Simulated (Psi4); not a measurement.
**CHClGaNO (SMILES O=C=[N][GaH][Cl]) at B2PLYP/6-31G(d) (density fitting for correlation, spherical functions)**

Aim: the energy change on altering one bond length of CHClGaNO at B2PLYP/6-31G* (density fitting for correlation, spherical functions), from 2 runs. 

The results are computed with Psi4 1.11.

2 further runs of the same task are left out: 2 set aside as unsound or not needed. Runs told in other sessions of the task aren't counted.

## Step 1: Starting point

The species is CHClGaNO (6 atoms), meant as a singlet with charge 0. SMILES: `O=C=[N][GaH][Cl]`. The coordinates come from a PBE0-D4/def2-TZVP relaxation. This is one conformer, not always the lowest.

Bond lengths: O1–C2 1.163 Å, C2–N3 1.203 Å, N3–Ga4 1.824 Å, Ga4–Cl5 2.132 Å, Ga4–H6 1.540 Å. Angles: O1–C2–N3 176.4°, C2–N3–Ga4 142.4°, N3–Ga4–Cl5 115.2°, N3–Ga4–H6 121.8°, Cl5–Ga4–H6 123.0°.

## Step 2: A single-point energy at B2PLYP/6-31G(d) (density fitting for correlation, spherical functions)

Input file input.json:

```json
{
  "schema_name": "qcschema_input",
  "schema_version": 1,
  "molecule": {
    "schema_name": "qcschema_molecule",
    "schema_version": 2,
    "symbols": ["O", "C", "N", "Ga", "Cl", "H"],
    "geometry": [-1.32318623, -4.96355464, -1.31657219, -1.30731253, -2.80813302, -0.88363594, -1.43014473, -0.57579955, -0.46846311, 0.46959694, 2.12480805, 0.52099749, 4.3414568, 1.31260377, 1.28085637, -0.6706638, 4.78932189, 0.77988997],
    "molecular_charge": 0,
    "molecular_multiplicity": 1,
    "fix_symmetry": "c1"
  },
  "driver": "energy",
  "model": {
    "method": "b2plyp",
    "basis": "6-31G*"
  },
  "keywords": {
    "puream": true,
    "e_convergence": 1e-09,
    "d_convergence": 1e-08,
    "scf_type": "pk",
    "dft_radial_points": 99,
    "dft_spherical_points": 590,
    "num_frozen_docc": 17
  }
}
```

Run with:

```bash
$ psi4 --qcschema input.json -n 1 --memory 2200MB
```

stdout:

```text
[...]
  Running in c1 symmetry.
[...]
  Nuclear repulsion =  378.168383066356114
[...]
  Multiplicity = 1
[...]
  Nalpha       = 35
  Nbeta        = 35
[...]
    Number of basis functions: 94
[...]
   @RKS iter   1: -2550.81503234763568   -2.22448e+00   3.02481e-02 ADIIS/DIIS
[...]
   @RKS iter  14: -2552.58901420708253   -1.36424e-12   2.68170e-09 DIIS
[...]
    Orbital Energies [Eh]
    ---------------------
    Doubly Occupied:
       1A   -375.249091     2A   -102.902005     3A    -46.951483
       4A    -41.531282     5A    -41.527785     6A    -41.527023
       7A    -19.796201     8A    -14.872293     9A    -10.785898
      10A     -9.913413    11A     -7.551818    12A     -7.548124
      13A     -7.547416    14A     -5.959566    15A     -4.166728
      16A     -4.160631    17A     -4.158300    18A     -1.262736
      19A     -1.083718    20A     -1.060187    21A     -1.054001
      22A     -1.051065    23A     -1.050991    24A     -1.036351
      25A     -0.924670    26A     -0.643421    27A     -0.592086
      28A     -0.541918    29A     -0.540827    30A     -0.490232
      31A     -0.432573    32A     -0.399612    33A     -0.387469
      34A     -0.366595    35A     -0.364353
[...]
  @RKS Final Energy: -2552.58901420708253
   => Energetics <=
    Nuclear Repulsion Energy =            378.1683830663561139
    One-Electron Energy =               -4300.5149991311109261
    Two-Electron Energy =                1429.1397623049451795
    DFT Exchange-Correlation Energy =     -59.3821604472729518
    Empirical Dispersion Energy =           0.0000000000000000
    VV10 Nonlocal Energy =                  0.0000000000000000
    Total Energy =                      -2552.5890142070825277
[...]
 Multipole Moments:
 ------------------------------------------------------------------------------------
     Multipole            Electronic (a.u.)      Nuclear  (a.u.)        Total (a.u.)
 ------------------------------------------------------------------------------------
 L = 1.  Multiply by 2.5417464519 to convert [e a0] to [Debye]
 Dipole X            :          0.7809936           -1.0890855           -0.3080918
 Dipole Y            :          4.8050331           -3.8438147            0.9612184
 Dipole Z            :          1.1421681           -1.0242108            0.1179574
 Magnitude           :                                                    1.0162555
[...]
```

The result, in JSON:

```text
{
 "driver": "energy",
 "model": {
  "method": "b2plyp",
  "basis": "6-31G*"
 },
 "success": true,
 "return_result": -2552.8605706178173,
 "properties": {
  "calcinfo_nbasis": 94,
  "calcinfo_nmo": 94,
  "calcinfo_nalpha": 35,
  "calcinfo_nbeta": 35,
  "calcinfo_natom": 6,
  "nuclear_repulsion_energy": 378.1683830663561,
  "return_energy": -2552.8605706178173,
  "scf_one_electron_energy": -4300.514999131111,
  "scf_two_electron_energy": 1429.1397623049452,
  "scf_xc_energy": -59.38216044727295,
  "scf_dipole_moment": [-0.30809181818522413, 0.961218375088615, 0.11795736812527147],
  "scf_total_energy": -2552.5890142070825,
  "scf_iterations": 14
 }
}
```

It took 12 s on 1 thread of Intel Xeon Platinum 8488C (Sapphire Rapids), shared host; peak memory 1 GiB.

## Step 3: The distorted shape, same level

Input file chclgano.xyz:

```xyz
6
CHClGaNO
O     -0.706920    -3.539041    -0.879972
C     -0.691800    -1.486000    -0.467600
N     -0.756800    -0.304700    -0.247900
Ga     0.248500     1.124400     0.275700
Cl     2.297400     0.694600     0.677800
H     -0.354900     2.534400     0.412700
```

Input file chclgano_ase.py:

```python
import numpy as np
from ase.calculators.psi4 import Psi4
from ase.io import read

atoms = read('chclgano.xyz')
calc = Psi4(atoms=atoms, method='b2plyp', basis='6-31G*', memory='2200MB', num_threads=1, charge=0, multiplicity=1, label='calc')
calc.psi4.set_options({'puream': True, 'e_convergence': 1e-09, 'd_convergence': 1e-08, 'scf_type': 'pk', 'dft_radial_points': 99, 'dft_spherical_points': 590, 'num_frozen_docc': 17})
atoms.calc = calc

print(f'energy: {atoms.get_potential_energy():.6f} eV')
```

Run with:

```bash
$ python chclgano_ase.py
```

calc.dat:

```text
[...]
  Running in c1 symmetry.
[...]
  Nuclear repulsion =  356.605662977807810
[...]
  Multiplicity = 1
[...]
  Nalpha       = 35
  Nbeta        = 35
[...]
    Number of basis functions: 94
[...]
   @RKS iter   1: -2550.32401097214461   -2.61712e+00   3.08841e-02 DIIS/ADIIS
[...]
   @RKS iter  17: -2552.33769966934324   -4.09273e-12   2.10114e-09 DIIS
[...]
    Orbital Energies [Eh]
    ---------------------
    Doubly Occupied:
       1A   -375.278695     2A   -102.920500     3A    -46.981015
       4A    -41.560801     5A    -41.557197     6A    -41.556685
       7A    -19.780244     8A    -14.918605     9A    -10.762075
      10A     -9.931660    11A     -7.570206    12A     -7.566316
      13A     -7.565522    14A     -5.989060    15A     -4.196119
      16A     -4.189972    17A     -4.187906    18A     -1.116923
      19A     -1.088356    20A     -1.083242    21A     -1.080502
      22A     -1.080334    23A     -1.066458    24A     -0.982910
      25A     -0.942494    26A     -0.679539    27A     -0.522144
      28A     -0.481019    29A     -0.467662    30A     -0.447615
      31A     -0.429273    32A     -0.411668    33A     -0.400400
      34A     -0.351380    35A     -0.351329
[...]
  @RKS Final Energy: -2552.33769966934324
   => Energetics <=
    Nuclear Repulsion Energy =            356.6056629778078104
    One-Electron Energy =               -4256.8424525303862538
    Two-Electron Energy =                1407.1535956507564151
    DFT Exchange-Correlation Energy =     -59.2545057675205484
    Empirical Dispersion Energy =           0.0000000000000000
    VV10 Nonlocal Energy =                  0.0000000000000000
    Total Energy =                      -2552.3376996693427827
[...]
 Multipole Moments:
 ------------------------------------------------------------------------------------
     Multipole            Electronic (a.u.)      Nuclear  (a.u.)        Total (a.u.)
 ------------------------------------------------------------------------------------
 L = 1.  Multiply by 2.5417464519 to convert [e a0] to [Debye]
 Dipole X            :          0.9656847           -1.0938882           -0.1282035
 Dipole Y            :          6.5590844           -4.4959339            2.0631505
 Dipole Z            :          1.5353214           -1.1551948            0.3801266
 Magnitude           :                                                    2.1017903
[...]
```

Standard output:

```text
energy: -69459.746048 eV
```

Run time: 13 s. Hardware: 1 thread of Intel Xeon Platinum 8488C (Sapphire Rapids), shared host; peak memory 1 GiB.

## Step 4: Summary of results

At B2PLYP/6-31G* (density fitting for correlation, spherical functions), 17 core orbitals frozen:

| quantity | value |
| --- | --- |
| first shape: total energy | -2552.86057 Eh |
| first shape: HOMO energy (SCF part's orbitals) | -9.91 eV |
| first shape: LUMO energy (SCF part's orbitals) | -0.77 eV |
| first shape: HOMO–LUMO gap (SCF part's orbitals) | 9.14 eV |
| distorted shape: total energy | -2552.59861 Eh |
| distorted shape: HOMO energy (SCF part's orbitals) | -9.56 eV |
| distorted shape: LUMO energy (SCF part's orbitals) | -1.55 eV |
| distorted shape: HOMO–LUMO gap (SCF part's orbitals) | 8.01 eV |
| energy change with the O1–C2 bond stretched from 1.163 to 2.094 Å | 7.128 eV |

**Reading.** With the O1–C2 bond stretched from 1.163 to 2.094 Å the energy rises by 7.13 eV (164 kcal/mol). The first shape isn't relaxed at this level, so the change isn't measured from a minimum. A restricted reference can't describe the breaking bond well at this length.
